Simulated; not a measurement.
# H on a Ti(100) slab cut from the P6/mmm phase: an adsorbate along a line and in height

Method: DFT PBE, scalar-relativistic, plane waves, PAW.

**1. The structure to begin with**

It takes space group P6/mmm (No. 191, hexagonal). Conventional cell: a = 4.567 Å, b = 4.567 Å, c = 2.826 Å, α = 90.00°, β = 90.00°, γ = 120.00°. Ti (site symmetry 6/mmm) is surrounded by 14 Ti at 2.83 to 2.99 Å. Ti (site symmetry -6m2) has 11 Ti at 2.64 to 2.99 Å as nearest neighbours.

As a file:

```cif
data_structure
_symmetry_space_group_name_H-M 'P 1'
_symmetry_Int_Tables_number 1
_cell_length_a 4.5674
_cell_length_b 4.5674
_cell_length_c 2.8262
_cell_angle_alpha 90.000
_cell_angle_beta 90.000
_cell_angle_gamma 120.000
_cell_volume 51.06
loop_
_atom_site_label
_atom_site_type_symbol
_atom_site_fract_x
_atom_site_fract_y
_atom_site_fract_z
_atom_site_occupancy
Ti1 Ti 0.00000 0.00000 0.00000 1
Ti2 Ti 0.33333 0.66667 0.50000 1
Ti3 Ti 0.66667 0.33333 0.50000 1
```

The structure comes from the Materials Project (structure only). Such an entry need not be the stable form.

**6. Setting up the map**

Atoms count from 1 in the order of the input.

H is moved along a line over the surface and along the normal, above a rigid substrate.

The axes are (1) position of H7 along the diagonal of the surface cell, from above Ti6: 8 values from 0.00 to 4.71 Å, periodic; (2) height of H7 above the plane of Ti6: 8 values from 0.07 to 3.67 Å.

Nothing else is relaxed. Points are written as (first, second).

(The set-up runs are not shown.)

**7. The run at (1.35 Å, 1.07 Å)**

Input file input.yaml:

```yaml
crystal:
  lattice:
    - [2.8321726458, 0.0, 0.0]
    - [0.0, 4.5795363026, 0.0]
    - [0.0, 0.0, 23.5510893874]
  atoms:
    - { symbol: Ti, position: [0.5, 0.0, 0.1698435233] }
    - { symbol: Ti, position: [0.0, 0.5, 0.2259767339] }
    - { symbol: Ti, position: [0.5, 0.0, 0.2821099444] }
    - { symbol: Ti, position: [0.5, 0.5, 0.3394934593] }
    - { symbol: Ti, position: [0.0, 0.0, 0.3940191404] }
    - { symbol: Ti, position: [0.5, 0.5, 0.4480085492] }
    - { symbol: H, position: [0.75, 0.75, 0.4934416916] }
basis:
  ecutwfc: 420
kpoints:
  mp_grid: { grid: [9, 6, 1] }
hamiltonian:
  xc: pbe
scf:
  occupations: { method: gaussian, width: 0.1 }
output:
  forces: true
  eigenvalues: true
efield:
  axis: 3
  dipole_correction: true
  ramp_width: 0.04
```

Run with:

```
$ dft run input.yaml --threads 1 --pin off --max-ram 3072MiB --backend cpu --events-out ev --progress --plain --runs-dir out
```

What time and memory should one allow on 1 thread of Arm Neoverse V2, shared host?

About 31 s, with a peak of 0.56 GiB.
